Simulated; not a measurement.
# Sr2AlO3: one candidate of a structure search, part 2 of 3

The task: take a trial cell of Sr2AlO3 to zero force and stress.

DFT PBE, scalar-relativistic, plane waves, PAW.

## Step 4: Coarse relaxation

The input, input.yaml:

```yaml
crystal:
  lattice:
    - [3.46650953, 0.0, 0.0]
    - [-1.73325477, 3.00208532, 0.0]
    - [0.0, 0.0, 8.84887139]
  atoms:
    - { symbol: Sr, position: [0.33333333, 0.66666667, 0.1647] }
    - { symbol: Sr, position: [0.66666667, 0.33333333, 0.8353] }
    - { symbol: Al, position: [0.0, 0.0, 0.5] }
    - { symbol: O, position: [0.33333333, 0.66666667, 0.66500002] }
    - { symbol: O, position: [0.66666667, 0.33333333, 0.33499998] }
    - { symbol: O, position: [0.0, 0.0, 0.0] }
basis:
  ecutwfc: 420
kpoints:
  mp_grid: { grid: [6, 6, 2] }
hamiltonian:
  xc: pbe
scf:
  occupations: { method: gaussian, width: 0.1 }
  lower_state_search: "off"
output:
  forces: true
  stress: true
  eigenvalues: true
relax:
  adjacent_minimum: "off"
  f_tol: 0.04
  max_steps: 70
  cell: { stress_tol: 0.4 }
```

Launch:

```
$ dft run input.yaml --threads 1 --pin off --max-ram 2560MiB --backend cpu --events-out ev --progress --plain --runs-dir out
```

Standard output:

```text
Warning: RAYON_NUM_THREADS=1 ignored (pool sized by the plan → 1); use --threads N
Engine: dft, x86_64-unknown-linux-gnu
Pseudopotentials: kind: paw
Pseudopotential: Sr, paw, valence charge 10, recommended cutoff 420 eV (normal), Sr.paw
Pseudopotential: Al, paw, valence charge 3, recommended cutoff 420 eV (normal), Al.paw
Pseudopotential: O, paw, valence charge 6, recommended cutoff 420 eV (normal), O.paw
Functional definition: PBE
  parameter kappa = 0.804
  parameter beta = 0.06672455060314922
  exchange = pbe_x(kappa = kappa, mu = beta*pi^2/3)
  correlation = pbe_c(beta = beta)
Crystal: 6 atoms, lattice volume = 92.088 Å³
Basis set: ecut = 420 eV, 1799 PW (Γ), exchange–correlation on 48×48×120 points (8 copies of the dense FFT grid, shifted against one another)
Bands: 27, of which v1, the nominal top of the filled ones, is band 21 counted from 1 (20 counted from 0)
Symmetry: 12 space group operations
Space group: P-3m1 (ITA 164), of the structure as read, at distance tolerance 4.5e-5 Å
k-points: 14 of 72
Non-local potential: Sr, projectors of the file, l = 0: 3, l = 1: 2, l = 2: 2
Non-local potential: Al, projectors of the file, l = 0: 2, l = 1: 2, l = 2: 1
Non-local potential: O, projectors of the file, l = 0: 2, l = 1: 2, l = 2: 1
PAW form: soft (Blöchl's): semilocal exchange-correlation on the pseudo side does not see the compensation charge
PAW one-centre angular grid: Sr, 110 points (default); XC on 64 Gauss nodes
PAW one-centre angular grid: Al, 110 points (default); XC on 64 Gauss nodes
PAW one-centre angular grid: O, 110 points (default); XC on 64 Gauss nodes
Initial density: superposition of atomic densities (neutral atoms: chi_scale 0, normalization atom), corrected by the library's trained network
Initial wavefunctions: pseudopotential atomic-orbital guess
Functional: x = pbe(κ = 0.804, μ = 0.2195149727645171), c = pbe(β = 0.06672455060314922)
SCF iter   1: F=—  HF=-9333.011270 eV  |F-HF|=—  |Δ(HF+E_count)|=         —  Δρ=9.89e-3  dr2=1.74e-1  ethr=1.77e-3  ⟨swp⟩=9.6  Hψ=2409  notcnv=0
preconditioner: auto → Resta (q_TF=auto, 2.384 Å⁻¹)  ε∞=3.9  [insulator: Δε(μ)=0.422 eV  Ē_g=13.858 eV  σ=0.100 eV  W_gap=0.71  n_scr=24 (ndim 8)  ℏωp=23.5 eV  f_vac=0.000  D(μ)=1.03/eV (n_scr^D=4)  ε∞_Penn≈3.9]
SCF iter   2: F=—  HF=-9332.981865 eV  |F-HF|=—  |Δ(HF+E_count)|=   2.94e-2  Δρ=3.77e-3  dr2=4.82e-2  ethr=4.24e-4  ⟨swp⟩=1.1  Hψ=492  notcnv=0
SCF iter   3: F=—  HF=-9332.969993 eV  |F-HF|=—  |Δ(HF+E_count)|=   1.19e-2  Δρ=1.18e-3  dr2=3.24e-3  ethr=1.18e-4  ⟨swp⟩=2.4  Hψ=542  notcnv=0
SCF iter   4: F=—  HF=-9332.969386 eV  |F-HF|=—  |Δ(HF+E_count)|=   6.07e-4  Δρ=4.43e-4  dr2=1.51e-4  ethr=7.91e-6  ⟨swp⟩=2.5  Hψ=592  notcnv=0  defer=12
SCF iter   5: F=—  HF=-9332.969397 eV  |F-HF|=—  |Δ(HF+E_count)|=   1.06e-5  Δρ=8.31e-5  dr2=7.92e-6  ethr=3.68e-7  ⟨swp⟩=2.0  Hψ=620  notcnv=0  defer=15
SCF iter   6: F=—  HF=-9332.969424 eV  |F-HF|=—  |Δ(HF+E_count)|=   2.68e-5  Δρ=3.27e-5  dr2=8.26e-7  ethr=1.93e-8  ⟨swp⟩=2.4  Hψ=551  notcnv=0  defer=21
SCF iter   7: F=-9332.969424 eV  HF=-9332.969424 eV  |F-HF|=7.27e-9  |Δ(HF+E_count)|=   3.21e-8  Δρ=7.78e-6  dr2=4.00e-8  ethr=2.44e-10  ⟨swp⟩=12.6  Hψ=2096  notcnv=0
SCF 1 converged in 7 iterations: F = -9332.969424 eV  dr2 = 4.00e-8
relax step   1: F+E_penalty+E_count = -9332.96942362 eV  Δ(F+E_penalty+E_count) = +0.000e0 eV  max|allowed force component| = 1.099e0 eV/Å  Δτ_max = 0.0000 Å  P = +2.367 GPa  Ω = 92.088 Å³  (7 SCF iters, dr2 threshold 1.00e-7 eV, accepted)
Crystal: 6 atoms, lattice volume = 94.551 Å³
Basis set: ecut = 420 eV, 1835 PW (Γ), exchange–correlation on 48×48×120 points (8 copies of the dense FFT grid, shifted against one another)
Initial density: handed on by an earlier stage of this run
Initial wavefunctions: those handed on with the density
iter 1 solved again at ethr=1.78e-3 eV; its pass at ethr=3.10e-3 eV (dr2=7.31e-1 eV) is discarded
SCF iter   1: F=—  HF=-9333.556481 eV  |F-HF|=—  |Δ(HF+E_count)|=         —  Δρ=2.61e-2  dr2=7.61e-1  ethr=1.78e-3  ⟨swp⟩=1.0  Hψ=2698  notcnv=0
preconditioner: auto → Resta (q_TF=auto, 2.374 Å⁻¹)  ε∞=3.8  [insulator: Δε(μ)=0.316 eV  Ē_g=13.820 eV  σ=0.100 eV  W_gap=0.74  n_scr=24 (ndim 8)  ℏωp=23.2 eV  f_vac=0.002  D(μ)=1.10/eV (n_scr^D=4)  ε∞_Penn≈3.8]
SCF iter   2: F=—  HF=-9333.425046 eV  |F-HF|=—  |Δ(HF+E_count)|=   1.31e-1  Δρ=1.09e-2  dr2=1.80e-1  ethr=1.78e-3  ⟨swp⟩=3.1  Hψ=548  notcnv=0
SCF iter   3: F=—  HF=-9333.389478 eV  |F-HF|=—  |Δ(HF+E_count)|=   3.56e-2  Δρ=2.63e-3  dr2=1.50e-2  ethr=4.40e-4  ⟨swp⟩=3.5  Hψ=767  notcnv=0  defer=21
SCF iter   4: F=—  HF=-9333.386223 eV  |F-HF|=—  |Δ(HF+E_count)|=   3.25e-3  Δρ=8.96e-4  dr2=1.22e-3  ethr=3.65e-5  ⟨swp⟩=2.1  Hψ=460  notcnv=0  defer=21
SCF iter   5: F=—  HF=-9333.385863 eV  |F-HF|=—  |Δ(HF+E_count)|=   3.60e-4  Δρ=2.72e-4  dr2=7.89e-5  ethr=2.97e-6  ⟨swp⟩=2.6  Hψ=632  notcnv=0  defer=21
SCF iter   6: F=—  HF=-9333.385941 eV  |F-HF|=—  |Δ(HF+E_count)|=   7.81e-5  Δρ=1.08e-4  dr2=9.49e-6  ethr=1.92e-7  ⟨swp⟩=2.1  Hψ=528  notcnv=0  defer=21
SCF iter   7: F=-9333.385942 eV  HF=-9333.385942 eV  |F-HF|=1.98e-7  |Δ(HF+E_count)|=   7.29e-7  Δρ=2.23e-5  dr2=4.24e-7  ethr=1.46e-9  ⟨swp⟩=11.3  Hψ=2310  notcnv=0
SCF 2 converged in 7 iterations: F = -9333.385942 eV  dr2 = 4.24e-7
relax step   2: F+E_penalty+E_count = -9333.38594225 eV  Δ(F+E_penalty+E_count) = -4.165e-1 eV  max|allowed force component| = 9.426e-1 eV/Å  Δτ_max = 0.1951 Å  P = -2.152 GPa  Ω = 94.551 Å³  energy of the carried Pulay correction = -6.088e-3 eV  (7 SCF iters, dr2 threshold 6.00e-7 eV, accepted)
Crystal: 6 atoms, lattice volume = 92.446 Å³
Basis set: ecut = 420 eV, 1749 PW (Γ), exchange–correlation on 48×48×120 points (8 copies of the dense FFT grid, shifted against one another)
iter 1 solved again at ethr=2.21e-4 eV; its pass at ethr=3.10e-3 eV (dr2=9.06e-2 eV) is discarded
SCF iter   1: F=—  HF=-9333.526930 eV  |F-HF|=—  |Δ(HF+E_count)|=         —  Δρ=7.83e-3  dr2=9.20e-2  ethr=2.21e-4  ⟨swp⟩=1.1  Hψ=2621  notcnv=0
preconditioner: auto → Resta (q_TF=auto, 2.383 Å⁻¹)  ε∞=3.8  [insulator: Δε(μ)=0.197 eV  Ē_g=14.018 eV  σ=0.100 eV  W_gap=0.60  n_scr=24 (ndim 8)  ℏωp=23.5 eV  f_vac=0.000  D(μ)=2.26/eV (n_scr^D=10)  ε∞_Penn≈3.8]
SCF iter   2: F=—  HF=-9333.514038 eV  |F-HF|=—  |Δ(HF+E_count)|=   1.29e-2  Δρ=3.01e-3  dr2=1.74e-2  ethr=2.21e-4  ⟨swp⟩=1.4  Hψ=393  notcnv=0
SCF iter   3: F=—  HF=-9333.511453 eV  |F-HF|=—  |Δ(HF+E_count)|=   2.59e-3  Δρ=7.55e-4  dr2=9.98e-4  ethr=4.23e-5  ⟨swp⟩=2.3  Hψ=532  notcnv=0
SCF iter   4: F=—  HF=-9333.511390 eV  |F-HF|=—  |Δ(HF+E_count)|=   6.31e-5  Δρ=2.38e-4  dr2=5.14e-5  ethr=2.44e-6  ⟨swp⟩=2.1  Hψ=642  notcnv=0
SCF iter   5: F=—  HF=-9333.511389 eV  |F-HF|=—  |Δ(HF+E_count)|=   1.28e-6  Δρ=5.75e-5  dr2=3.54e-6  ethr=1.25e-7  ⟨swp⟩=2.0  Hψ=546  notcnv=0
SCF iter   6: F=-9333.511390 eV  HF=-9333.511390 eV  |F-HF|=1.62e-8  |Δ(HF+E_count)|=   1.31e-6  Δρ=1.32e-5  dr2=1.27e-7  ethr=1.46e-9  ⟨swp⟩=9.9  Hψ=1977  notcnv=0
SCF 3 converged in 6 iterations: F = -9333.511390 eV  dr2 = 1.27e-7
relax step   3: F+E_penalty+E_count = -9333.51139001 eV  Δ(F+E_penalty+E_count) = -1.254e-1 eV  max|allowed force component| = 5.782e-1 eV/Å  Δτ_max = 0.0588 Å  P = -1.160 GPa  Ω = 92.446 Å³  energy of the carried Pulay correction = -8.956e-4 eV  (6 SCF iters, dr2 threshold 6.00e-7 eV, accepted)
[... from here on, the SCF cycles and remarks between the steps are left out ...]
relax step   4: F+E_penalty+E_count = -9333.62193902 eV  Δ(F+E_penalty+E_count) = -1.105e-1 eV  max|allowed force component| = 4.644e-1 eV/Å  Δτ_max = 0.0771 Å  P = -0.232 GPa  Ω = 89.828 Å³  energy of the carried Pulay correction = +5.730e-3 eV  (9 SCF iters, dr2 threshold 6.00e-7 eV, accepted)
relax step   5: F+E_penalty+E_count = -9333.82223448 eV  Δ(F+E_penalty+E_count) = -2.003e-1 eV  max|allowed force component| = 4.141e-1 eV/Å  Δτ_max = 0.1949 Å  P = +0.795 GPa  Ω = 84.852 Å³  energy of the carried Pulay correction = +1.887e-2 eV  (8 SCF iters, dr2 threshold 6.00e-7 eV, accepted)
relax step   6: F+E_penalty+E_count = -9333.89833709 eV  Δ(F+E_penalty+E_count) = -7.610e-2 eV  max|allowed force component| = 1.805e-1 eV/Å  Δτ_max = 0.0618 Å  P = +0.527 GPa  Ω = 84.722 Å³  energy of the carried Pulay correction = +1.922e-2 eV  (9 SCF iters, dr2 threshold 6.00e-7 eV, accepted)
relax step   7: F+E_penalty+E_count = -9333.87986674 eV  Δ(F+E_penalty+E_count) = +1.847e-2 eV  max|allowed force component| = 3.083e-1 eV/Å  Δτ_max = 0.0403 Å  P = -1.562 GPa  Ω = 86.421 Å³  energy of the carried Pulay correction = +1.465e-2 eV  (6 SCF iters, dr2 threshold 6.00e-7 eV, rejected (line search))
relax step   8: F+E_penalty+E_count = -9333.90109873 eV  Δ(F+E_penalty+E_count) = -2.762e-3 eV  max|allowed force component| = 4.293e-2 eV/Å  Δτ_max = 0.0145 Å  P = +0.080 GPa  Ω = 84.987 Å³  energy of the carried Pulay correction = +1.850e-2 eV  (8 SCF iters, accepted)
relax step   9: F+E_penalty+E_count = -9333.90071459 eV  Δ(F+E_penalty+E_count) = +3.841e-4 eV  max|allowed force component| = 1.594e-2 eV/Å  Δτ_max = 0.0039 Å  P = -0.085 GPa  Ω = 85.159 Å³  energy of the carried Pulay correction = +1.804e-2 eV  (5 SCF iters, dr2 threshold 1.15e-7 eV, accepted)
relax step  10: F+E_penalty+E_count = -9333.89029352 eV  Δ(F+E_penalty+E_count) = +1.042e-2 eV  max|allowed force component| = 1.503e-2 eV/Å  Δτ_max = 0.0000 Å  P = -0.351 GPa  Ω = 85.159 Å³  stress off target by 4.34e-1 GPa  SCF on the basis re-selected at this cell (its energy is not comparable with the rows above)  (5 SCF iters)
relax step  11: F+E_penalty+E_count = -9333.89149345 eV  Δ(F+E_penalty+E_count) = -1.200e-3 eV  max|allowed force component| = 2.018e-3 eV/Å  Δτ_max = 0.0012 Å  P = -0.020 GPa  Ω = 84.865 Å³  energy of the carried Pulay correction = +7.170e-4 eV  (5 SCF iters, dr2 threshold 4.72e-7 eV, accepted)
iter 1 solved again at ethr=3.58e-6 eV; its pass at ethr=3.10e-3 eV (dr2=1.47e-3 eV) is discarded
SCF iter   1: F=—  HF=-9333.890631 eV  |F-HF|=—  |Δ(HF+E_count)|=         —  Δρ=2.96e-5  dr2=1.88e-7  ethr=3.58e-6  ⟨swp⟩=3.2  Hψ=3223  notcnv=0
eigensolver tolerance schedule: the retry pair's looser diagonalisation over-reported the residual by 7803.08 of it (diagonalisation noise at an unbounded share of the residual, at the tolerance the schedule requests for it); recorded, not acted on — ethr = c·dr2/N_el stays at c = 1.0e-1
preconditioner: auto → Resta (q_TF=auto, 2.417 Å⁻¹)  ε∞=3.8  [insulator: Δε(μ)=0.120 eV  Ē_g=14.544 eV  σ=0.100 eV  W_gap=0.60  n_scr=24 (ndim 8)  ℏωp=24.5 eV  f_vac=0.000  D(μ)=1.75/eV (n_scr^D=4)  ε∞_Penn≈3.8]
SCF iter   2: F=—  HF=-9333.890700 eV  |F-HF|=—  |Δ(HF+E_count)|=   6.92e-5  Δρ=1.47e-5  dr2=5.60e-8  ethr=4.58e-10  ⟨swp⟩=4.1  Hψ=1023  notcnv=0
SCF iter   3: F=—  HF=-9333.890700 eV  |F-HF|=—  |Δ(HF+E_count)|=   5.92e-8  Δρ=6.67e-6  dr2=1.80e-8  ethr=1.37e-10  ⟨swp⟩=2.0  Hψ=524  notcnv=0
SCF iter   4: F=-9333.890700 eV  HF=-9333.890700 eV  |F-HF|=1.20e-9  |Δ(HF+E_count)|=   1.34e-8  Δρ=1.88e-6  dr2=2.98e-9  ethr=9.37e-12  ⟨swp⟩=5.5  Hψ=1913  notcnv=0
SCF 12 converged in 4 iterations: F = -9333.890700 eV  dr2 = 2.98e-9
relax step  12: F+E_penalty+E_count = -9333.89070033 eV  Δ(F+E_penalty+E_count) = +7.931e-4 eV  max|allowed force component| = 1.951e-3 eV/Å  Δτ_max = 0.0000 Å  P = -0.030 GPa  Ω = 84.865 Å³  stress off target by 3.81e-2 GPa  SCF on the basis re-selected at this cell (its energy is not comparable with the rows above)  (4 SCF iters)
basis re-selected at this cell: Δ(F+E_penalty+E_count) = +7.931e-4 eV, ΔP = -0.010 GPa vs the last step (what re-selecting the basis moved, of the pressure what is left beyond the Pulay correction that the steps carried, after the strain that the cell walked since its last selection, with what the two solves' SCF thresholds leave and, on support functions, any second-order correction that the steps lacked; it is no measure of the basis error at this ecutwfc). This SCF's stress stands 3.81e-2 GPa from its target on what of the cell is left free (relax.cell.stress_tol is 4.00e-1 GPa) and its largest allowed force component is 1.95e-3 eV/Å (relax.f_tol is 4.00e-2 eV/Å): within both
SCF converged after 4 iterations
Free energy (F): -9333.890700 eV
Harris-Foulkes:  -9333.890700 eV  (|F-HF|=1.20e-9)
Internal energy: -9333.881936 eV  (E = F + TS)
E sigma→0 (E₀):  -9333.886318 eV
Entropy (-TS):   -0.008765 eV (-1.461 meV/atom)
Fermi energy:    12.356042 eV
--- Per-component energies (eV) ---
  E_band       = -83.512634
  E_kinetic    = 1047.875369
  E_local      = -2061.327397  (includes V_loc(G=0)·N_el)
  E_nonlocal   = 555.809504
  E_hartree    = 603.552790
  E_xc         = -613.419378
  E_vxc        = -643.375031  (∫ρ·V_xc dr)
  E_paw        = -6328.818421  (= ΣΔE_a)
  E_vpaw       = -189.608122  (= ΣTr[D̂ρ^β])
  E_aug_tail   = 0.007123  (compensation charges beyond the density's cutoff)
  E_ewald      = -2537.561527
  E_smearing   = -0.008765  (= −TS)
  E_closure    = 0.000000  (closes the sum)
  Σ components = -9333.890700   (vs F -9333.890700, Δ=0.00e0)
--- Forces (eV/Å), atoms counted from 1 ---
  atom   1  Sr    -0.00000000     0.00000000    -0.00195061
  atom   2  Sr     0.00000000    -0.00000000     0.00195061
  atom   3  Al     0.00000000     0.00000000     0.00000000
  atom   4  O      0.00000000    -0.00000000     0.00187839
  atom   5  O     -0.00000000     0.00000000    -0.00187839
  atom   6  O     -0.00000000    -0.00000000     0.00000000
  max |Σ_I F_I| component: 2.31e-18 eV/Å
--- Stress (GPa, compression-positive) ---
       -0.038117       0.000000       0.000000
        0.000000      -0.038117       0.000000
        0.000000       0.000000      -0.012932
  P = ⅓ Tr σ = -0.0297 GPa (-0.297 kbar)
--- Band table (eV; the first three rows and the last of 14) ---
  k-point 0: bands = ["-23.9602", "-23.8827", "-9.1700", "-8.0012", "-7.9015", "-5.3664", "-5.3664", "-5.3641", "-5.3456", "-5.3456", "-4.4042", "5.0075", "6.3383", "6.6072", "6.6072", "7.1559", "7.1559", "7.8909", "7.9032", "7.9032", "10.5140", "12.8711", "13.1514", "13.4944", "15.1660", "15.1660", "15.4901"]
  k-point 1: bands = ["-23.9600", "-23.8830", "-9.0385", "-8.5249", "-7.4234", "-5.5138", "-5.3661", "-5.3661", "-5.3459", "-5.3459", "-4.3393", "4.9144", "6.5854", "6.5854", "6.8393", "7.2039", "7.2039", "7.2983", "7.8763", "7.8763", "11.0763", "12.2839", "13.0693", "13.6511", "15.2436", "15.2436", "15.7164"]
  k-point 2: bands = ["-23.9015", "-23.8338", "-8.9618", "-8.0416", "-7.8560", "-5.7654", "-5.6405", "-5.4795", "-5.4100", "-5.3976", "-4.4226", "4.7917", "5.6785", "6.3282", "6.6427", "7.0186", "7.2050", "7.5529", "7.7940", "7.8811", "11.7002", "13.0941", "13.5784", "13.6589", "14.7497", "15.3096", "15.9477"]
  k-point 13: bands = ["-23.6726", "-23.6726", "-8.1259", "-8.0100", "-8.0100", "-6.4071", "-6.1968", "-6.1968", "-5.7231", "-5.7231", "-4.8948", "3.5648", "4.8981", "4.8981", "5.8838", "6.9069", "6.9069", "7.4156", "7.7457", "7.7457", "13.9063", "14.0544", "14.7230", "14.7230", "15.6251", "16.7415", "16.7415"]
--- Relaxed structure (10 steps of the walk, 9 accepted, 2 SCFs on fresh bases) ---
  F+E_penalty+E_count = -9333.89070033 eV   max|allowed force component| = 1.951e-3 eV/Å   (the final SCF, on the basis selected at the relaxed cell)
  cell:  # Å, volume = 84.8652 Å³
    - [3.3401234685160217, 2.7815026711575186e-9, 3.15396715763459e-33]
    - [-1.6700617366668629, 2.892631774120716, 1.837286016870739e-33]
    - [8.051052349464747e-33, 1.0063815436830934e-32, 8.783624186850087]
  atoms:
    - { symbol: Sr, position: [0.3333333333333332, 0.6666666666666665, 0.1755309531860955] }
    - { symbol: Sr, position: [0.6666666666666665, 0.33333333333333326, 0.8244690468139048] }
    - { symbol: Al, position: [-7.283242884618578e-35, 1.5681861969490409e-34, 0.5000000000000001] }
    - { symbol: O, position: [0.3333333333333332, 0.6666666666666665, 0.6098300820190198] }
    - { symbol: O, position: [0.6666666666666665, 0.33333333333333326, 0.39016991798098044] }
    - { symbol: O, position: [5.090960830823666e-34, 1.3543426191375885e-34, -5.227705393593122e-19] }
```

Wall time 40 s (1 thread of Intel Xeon at 2.70GHz, shared host); peak memory 0.38 GiB.

The steps of the relaxation:

| step | E - E(step 1) (eV/cell) | largest force component (eV/Å) | pressure (GPa) | volume (Å³) |
| --- | --- | --- | --- | --- |
| 1 | 0.0000 | 1.0994 | 2.37 | 92.09 |
| 2 | -0.4165 | 0.9426 | -2.15 | 94.55 |
| 3 | -0.5420 | 0.5782 | -1.16 | 92.45 |
| 4 | -0.6525 | 0.4644 | -0.23 | 89.83 |
| 5 | -0.8528 | 0.4141 | 0.79 | 84.85 |
| 6 | -0.9289 | 0.1805 | 0.53 | 84.72 |
| 7 | -0.9104 | 0.3083 | -1.56 | 86.42 |
| 8 | -0.9317 | 0.0429 | 0.08 | 84.99 |
| 9 | -0.9313 | 0.0159 | -0.08 | 85.16 |
| 10 | -0.9209 | 0.0150 | -0.35 | 85.16 |
| 11 | -0.9221 | 0.0020 | -0.02 | 84.87 |
| 12 | -0.9213 | 0.0020 | -0.03 | 84.87 |

Step 1 is the start. Steps 10, 12 each repeat the geometry before them on a plane-wave basis chosen anew, so the energy can jump there without any move. Step 7 was tried and not accepted.

|  | before | after | change |
| --- | --- | --- | --- |
| a (Å) | 3.467 | 3.340 | -3.6 % |
| b (Å) | 3.467 | 3.340 | -3.6 % |
| c (Å) | 8.849 | 8.784 | -0.7 % |
| volume (Å³/atom) | 15.35 | 14.14 | -7.8 % |
| shortest distance (Å) | 2.476 | 2.156 | -12.9 % |
| space group (0.01 Å) | P-3m1 | P-3m1 | same |

Forces and stress were held to the start's 12 operations: a distortion of lower symmetry was not tested.

## Step 5: Spin check on a coarse mesh

The input, input.yaml:

```yaml
crystal:
  lattice:
    - [3.3401234685, 0.0, 0.0]
    - [-1.6700617343, 2.8926317755, 0.0]
    - [0.0, 0.0, 8.7836241869]
  atoms:
    - { symbol: Sr, position: [0.3333333333, 0.6666666667, 0.1755309532] }
    - { symbol: Sr, position: [0.6666666667, 0.3333333333, 0.8244690468] }
    - { symbol: Al, position: [0.0, 0.0, 0.5] }
    - { symbol: O, position: [0.3333333333, 0.6666666667, 0.609830082], spin: 1.0 }
    - { symbol: O, position: [0.6666666667, 0.3333333333, 0.390169918], spin: 1.0 }
    - { symbol: O, position: [0.0, 0.0, 0.0], spin: 1.0 }
basis:
  ecutwfc: 420
kpoints:
  mp_grid: { grid: [6, 6, 2] }
hamiltonian:
  xc: pbe
scf:
  occupations: { method: gaussian, width: 0.1 }
  lower_state_search: "off"
output:
  forces: true
  stress: true
  eigenvalues: true
  populations: true
magnetization:
  spin_polarized: true
```

Launch:

```
$ dft run input.yaml --threads 1 --pin off --max-ram 2560MiB --backend cpu --events-out ev --progress --plain --runs-dir out
```

Standard output, shortened:

```text
[...]
SCF converged after 17 iterations
Magnetization: 0.0000 μB (20.5000 up, 20.5000 down)
Absolute magnetization: 0.0000 μB (∫|ρ↑−ρ↓|, with the PAW one-centre terms)
Spin contamination: 0.0000 ħ² per cell (⟨S²⟩ above its minimum at these occupations)
[...]
       -0.000000      -0.000000      -0.012949
  P = ⅓ Tr σ = -0.0297 GPa (-0.297 kbar)
--- Band table (eV; the first three rows and the last of 28) ---
[... band rows left out ...]
[...]
--- Löwdin populations: 6 sites ---
  site symbol       q [e]    m [muB]
     0     Sr      8.3335    -0.0000
     1     Sr      8.3335    -0.0000
     2     Al      2.1456    -0.0000
     3      O      6.8989     0.0000
     4      O      6.8989     0.0000
     5      O      7.3224     0.0000
  spilling = 0.026030 (of n_electrons = 41.000000)
```

It took 11 s on 1 thread of Intel Xeon at 2.70GHz, shared host; peak memory 0.39 GiB.

Site by site:

```csv
atom,Löwdin electrons
Sr1,8.33
Sr2,8.33
Al3,2.15
O4,6.90
O5,6.90
O6,7.32
```

The Löwdin counts miss 1.07 of the 41 electrons, which the atomic orbitals do not span, so they are no charges.

The same cell is solved with trial moments on O. The largest site moment that stays is 0.00 μB and the cell's total 0.00 μB. The workflow keeps spin only above 0.25 μB on a site, so the next run goes without spin.

(Continued in part 3 of 3.)
